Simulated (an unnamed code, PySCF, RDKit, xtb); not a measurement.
# Solving GeSi2NH3, step by step, part 3 of 3

Given the formula GeSi2NH3 and nothing else, which arrangement of the atoms is the most stable in the gas at 600 K, and what are its properties?

xtb, the unnamed code and PySCF; isolated molecules.

## Step 16: Electronic excitations (TD-PBE0/def2-SVPD)

An in-house driver calls PySCF's response routines at TD-PBE0/def2-SVPD; it has no typed input.

The program printed:

```text
coarse grid: 32776 points
cycle   1  E = -2711.4045502507  dE = -3.961e-01  |g| = 5.760e-01  |ddm| = 3.558e+00
cycle   2  E = -2710.9207862631  dE =  4.838e-01  |g| = 1.422e+00  |ddm| = 1.861e+00
cycle   3  E = -2711.4687031356  dE = -5.479e-01  |g| = 1.908e-01  |ddm| = 1.455e+00
cycle   4  E = -2711.4773353693  dE = -8.632e-03  |g| = 3.571e-02  |ddm| = 2.485e-01
cycle   5  E = -2711.4775212212  dE = -1.859e-04  |g| = 5.909e-03  |ddm| = 4.612e-02
cycle   6  E = -2711.4775330577  dE = -1.184e-05  |g| = 1.865e-03  |ddm| = 1.364e-02
cycle   7  E = -2711.4775343620  dE = -1.304e-06  |g| = 4.048e-04  |ddm| = 4.042e-03
final grid: 64000 points
cycle   8  E = -2711.4775109702  dE =  1.418e-08  |g| = 5.520e-04  |ddm| = 2.658e-03
cycle   9  E = -2711.4775107307  dE =  2.395e-07  |g| = 1.021e-03  |ddm| = 2.525e-03
cycle  10  E = -2711.4775110797  dE = -3.490e-07  |g| = 2.571e-04  |ddm| = 1.460e-03
cycle  11  E = -2711.4775110971  dE = -1.735e-08  |g| = 1.937e-05  |ddm| = 2.665e-04
cycle  12  E = -2711.4775110972  dE = -1.405e-10  |g| = 8.986e-06  |ddm| = 5.529e-05
converged SCF energy = -2711.4775110972

Static polarisability (au): isotropic 103.234, principal 79.331 103.634 126.736

Singlet excitations
state   eV       nm        f      main configurations
  1   3.3403    371.2   0.00054   H->L 0.98
  2   3.6973    335.3   0.03533   H->L+1 0.57, H-1->L 0.30, H-1->L+1 0.09
  3   3.8592    321.3   0.02252   H-1->L 0.69, H->L+1 0.26
  4   4.1133    301.4   0.02629   H-1->L+1 0.76
  5   4.4941    275.9   0.04031   H->L+2 0.90
  6   4.9957    248.2   0.04870   H-1->L+2 0.76, H-2->L+1 0.09, H-2->L 0.09
  7   5.2044    238.2   0.04279   H-2->L+1 0.77
  8   5.5740    222.4   0.08320   H-2->L 0.41, H-3->L+1 0.21, H->L+3 0.15

Triplet excitations (Tamm-Dancoff, eV): 2.7388 2.9219 3.1807
```

The roots found:

```
excited state  energy (eV)  strength
            1        3.340    0.0005
            2        3.697    0.0353
            3        3.859    0.0225
            4        4.113    0.0263
            5        4.494    0.0403
            6        4.996    0.0487
            7        5.204    0.0428
            8        5.574    0.0832
```

## Step 17: NMR shieldings (GIAO PBE0/pcSseg-1)

An in-house driver calls PySCF's response routines at GIAO PBE0/pcSseg-1; it has no typed input.

The program printed:

```text
coarse grid: 32776 points
cycle   1  E = -2711.6124194866  dE = -4.478e-01  |g| = 9.401e-01  |ddm| = 2.849e+00
cycle   2  E = -2711.0803634456  dE =  5.321e-01  |g| = 1.632e+00  |ddm| = 1.646e+00
cycle   3  E = -2711.6300258266  dE = -5.497e-01  |g| = 5.697e-01  |ddm| = 1.526e+00
cycle   4  E = -2711.7095100784  dE = -7.948e-02  |g| = 5.471e-02  |ddm| = 4.273e-01
cycle   5  E = -2711.7098183430  dE = -3.083e-04  |g| = 1.964e-02  |ddm| = 8.230e-02
cycle   6  E = -2711.7099110556  dE = -9.271e-05  |g| = 6.366e-03  |ddm| = 3.533e-02
cycle   7  E = -2711.7099252510  dE = -1.420e-05  |g| = 1.373e-03  |ddm| = 1.035e-02
cycle   8  E = -2711.7099259735  dE = -7.225e-07  |g| = 4.114e-04  |ddm| = 2.873e-03
final grid: 64000 points
cycle   9  E = -2711.7099461114  dE =  7.956e-08  |g| = 7.473e-04  |ddm| = 1.948e-03
cycle  10  E = -2711.7099455729  dE =  5.385e-07  |g| = 1.630e-03  |ddm| = 2.732e-03
cycle  11  E = -2711.7099462705  dE = -6.976e-07  |g| = 2.710e-04  |ddm| = 1.598e-03
cycle  12  E = -2711.7099462922  dE = -2.171e-08  |g| = 2.465e-05  |ddm| = 3.096e-04
cycle  13  E = -2711.7099462924  dE = -1.974e-10  |g| = 4.894e-06  |ddm| = 3.972e-05
converged SCF energy = -2711.7099462924

GIAO shielding tensors (ppm)
atom      isotropic    diamagn.    paramagn.     s11        s22        s33       span
  0 Ge    1921.321    2760.072    -838.751   1082.738   1730.392   2950.832   1868.095
  1 N       70.533     331.034    -260.501   -134.101     11.610    334.091    468.191
  2 Si     237.892     879.222    -641.330    -57.401    262.889    508.189    565.589
  3 Si     319.029     879.057    -560.028    175.554    357.435    424.099    248.546
  4 H       30.028      30.072      -0.044     19.059     23.095     47.929     28.870
  5 H       25.928      27.739      -1.811     22.225     23.395     32.163      9.938
  6 H       25.250      27.544      -2.293     21.078     22.793     31.880     10.802
```

Isotropic shieldings (absolute, not shifts):

```
atoms  shielding (ppm)
  Ge1           1921.3
   N2             70.5
  Si3            237.9
  Si4            319.0
   H5            30.03
   H6            25.93
   H7            25.25
```

## Step 18: The cation at the same geometry (PBE0/def2-TZVPD)

Input file input.yaml:

```yaml
crystal:
  periodic: [false, false, false]
  atoms:
    - symbol: Ge
      position_ang: [-0.939627, 0.596593, -2.078721]
    - symbol: "N"
      position_ang: [-2.744952, 1.660757, -1.051301]
    - symbol: Si
      position_ang: [-2.880719, 2.308977, -2.540896]
    - symbol: Si
      position_ang: [-1.775722, 0.899203, 0.163666]
    - symbol: H
      position_ang: [-1.805038, -0.717615, -2.319064]
    - symbol: H
      position_ang: [-1.123215, 1.866216, 1.090974]
    - symbol: H
      position_ang: [-2.467568, -0.185417, 0.915626]
basis:
  gaussian:
    orbitals: def2-TZVPD
total_charge: 1
magnetization:
  spin_polarized: true
  initial_magnetization: 1
hamiltonian:
  xc: pbe0
```

Command:

```bash
$ dft run input.yaml --threads 1 --pin off --max-ram 2610MiB --events-out events.jsonl --progress --plain --runs-dir runs
```

The program printed (excerpt; [...] marks lines left out):

```text
Warning: RAYON_NUM_THREADS=1 ignored (pool sized by the plan → 1); use --threads N
Functional definition: PBE0
  name "PBE0"
[...]
1350 factors; their error is unknown
[...]
mean field -73788.93283588 eV, -2711.6932657836 hartree, gradient 1.7e-5 eV, S^2 0.762370; 2 other end points of the search recorded, 0 dependent functions left out
reference -73788.93286870 eV, -2711.6932669896 hartree; 35, 34 occupied and 169, 170 virtual orbitals, 1350 factors
Total energy: -73788.93286870 eV, -2711.6932669896 hartree
```

Run time: 76 s. Hardware: 1 thread of Arm Neoverse N1, shared host; peak memory 0.73 GiB.

Difference from the parent: 8.41 eV.

## Step 19: The anion at the same geometry (PBE0/def2-TZVPD)

input.yaml: that of step 18 with these lines changed.

```diff
@@ -18,9 +18,6 @@
 basis:
-  gaussian:
-    orbitals: def2-TZVPD
-total_charge: 1
-magnetization:
-  spin_polarized: true
-  initial_magnetization: 1
-hamiltonian:
-  xc: pbe0
+  gaussian: {orbitals: def2-TZVPD}
+total_charge: -1
+magnetization: {spin_polarized: true, initial_magnetization: 1}
+hamiltonian: {xc: {name: PBE0}}
+scf: {lower_state_search: "off"}
```

Command:

```bash
$ dft run input.yaml --threads 1 --pin off --max-ram 2610MiB --events-out events.jsonl --progress --plain --runs-dir runs
```

The program printed (excerpt; [...] marks lines left out):

```text
Warning: RAYON_NUM_THREADS=1 ignored (pool sized by the plan → 1); use --threads N
Functional definition: PBE0
  name "PBE0"
[...]
1350 factors; their error is unknown
[...]
mean field -73797.88123881 eV, -2712.0221135258 hartree, gradient 1.9e-6 eV, S^2 0.757592; 0 other end points of the search recorded, 0 dependent functions left out
reference -73797.88127907 eV, -2712.0221150053 hartree; 36, 35 occupied and 168, 169 virtual orbitals, 1350 factors
Total energy: -73797.88127907 eV, -2712.0221150053 hartree
Checks for a lower state left out: stability, starts, cluster_reference, orbital_swaps, neighbouring_geometries, increment
```

It took 56 s on 1 thread of Arm Neoverse N1, shared host; peak memory 0.75 GiB.

Parent less the species with the added electron: 0.54 eV.

## Step 20: The triplet at the same geometry (PBE0/def2-TZVPD)

Input file input.yaml:

```yaml
crystal:
  periodic: [false, false, false]
  atoms:
    - {symbol: Ge, position_ang: [-0.939627, 0.596593, -2.078721]}
    - {symbol: N, position_ang: [-2.744952, 1.660757, -1.051301]}
    - {symbol: Si, position_ang: [-2.880719, 2.308977, -2.540896]}
    - {symbol: Si, position_ang: [-1.775722, 0.899203, 0.163666]}
    - {symbol: H, position_ang: [-1.805038, -0.717615, -2.319064]}
    - {symbol: H, position_ang: [-1.123215, 1.866216, 1.090974]}
    - {symbol: H, position_ang: [-2.467568, -0.185417, 0.915626]}
basis:
  gaussian: {orbitals: def2-TZVPD}
magnetization: {spin_polarized: true, initial_magnetization: 2}
hamiltonian: {xc: {name: PBE0}}
```

Command:

```bash
$ dft run input.yaml --threads 1 --pin off --max-ram 2610MiB --events-out events.jsonl --progress --plain --runs-dir runs
```

The program printed (excerpt; [...] marks lines left out):

```text
Warning: RAYON_NUM_THREADS=1 ignored (pool sized by the plan → 1); use --threads N
Functional definition: PBE0
  name "PBE0"
[...]
1350 factors; their error is unknown
[...]
mean field -73794.62113421 eV, -2711.9023068915 hartree, gradient 3.7e-6 eV, S^2 2.017846; 4 other end points of the search recorded, 0 dependent functions left out
reference -73794.62117046 eV, -2711.9023082237 hartree; 36, 34 occupied and 168, 170 virtual orbitals, 1350 factors
Total energy: -73794.62117046 eV, -2711.9023082237 hartree
```

Wall time 2.5 min (1 thread of Arm Neoverse N1, shared host); peak memory 1.1 GiB.

It lies 2.72 eV above the singlet.

## Step 21: Outcome

This closing draws on all 3 parts.

```
                                                       quantity                                                                                value
                                         lowest structure found                                                  [N]1[Si][GeH][SiH2]1 ‡, singlet, C1
                                                  next finalist                            [NH]1[Si][GeH][SiH]1 ‡, singlet, 6.9 kcal/mol higher in G
                      share at equilibrium, among the finalists                                                                               99.6 %
                                                         funnel  45 starts, 40 minima at GFN2-xTB, 19 screening runs, 3 rescued, 6 relaxed, 4 ranked
harmonic wavenumbers, lowest and highest (PBE0-D3(BJ)/def2-SVP)                                                                    144 and 2256 cm⁻¹
                            rotational constants, same geometry                                                        0.1108, 0.09978, 0.05452 cm⁻¹
                                dipole moment (PBE0/def2-TZVPD)                                                                               0.62 D
                                  HOMO energy (PBE0/def2-TZVPD)                                                                             -6.60 eV
                                  LUMO energy (PBE0/def2-TZVPD)                                                                             -2.09 eV
                                HOMO–LUMO gap (PBE0/def2-TZVPD)                                                                              4.51 eV
                          lowest excitation (TD-PBE0/def2-SVPD)                                                                  3.34 eV (f = 0.001)
                   strongest of the states computed, same level                                                                  5.57 eV (f = 0.083)
            lowest triplet excitation, same level, Tamm-Dancoff                                                                              2.74 eV
                                     vertical ionisation energy                                                                              8.41 eV
                                     vertical electron affinity                                                                              0.54 eV
                                  vertical triplet less singlet                                                                             +2.72 eV
```

The lowest structure found is `[N]1[Si][GeH][SiH2]1` ‡. The margin of 6.9 kcal/mol over the next finalist is beyond the usual error of the last level; it says nothing of structures that weren't ranked. r2SCAN-D4/def2-SVP, HF/def2-SVP and MP2/def2-SVP already put its bonding pattern lowest among the structures in one piece; GFN2-xTB favours the singlet [SiH3][Si][N][Ge] ‡ (c036a, not a finalist); HF/STO-3G favours the singlet [Si][N][Ge][SiH3] ‡ (c793a, not a finalist); PBE0-D3(BJ)/def2-SVP favours the singlet [NH]1[Si][GeH][SiH]1 ‡. A large T1 diagnostic among the finalists warns that one reference determinant may not suffice. It concerns: the finalist [NH]1[Si][GeH][SiH]1 ‡ (singlet); the finalist [NH]1[SiH][SiH][Ge]1 ‡ (singlet). 9 minima inside the window were never screened. Lowest found is not proven lowest: the search is finite, and each finalist counts with one conformer. Patterns outside the rules of the enumeration were met only by chance.

‡ marks the bonded skeleton alone, with all bonds drawn single: no Lewis structure was assigned that passes a check against the bond lengths.
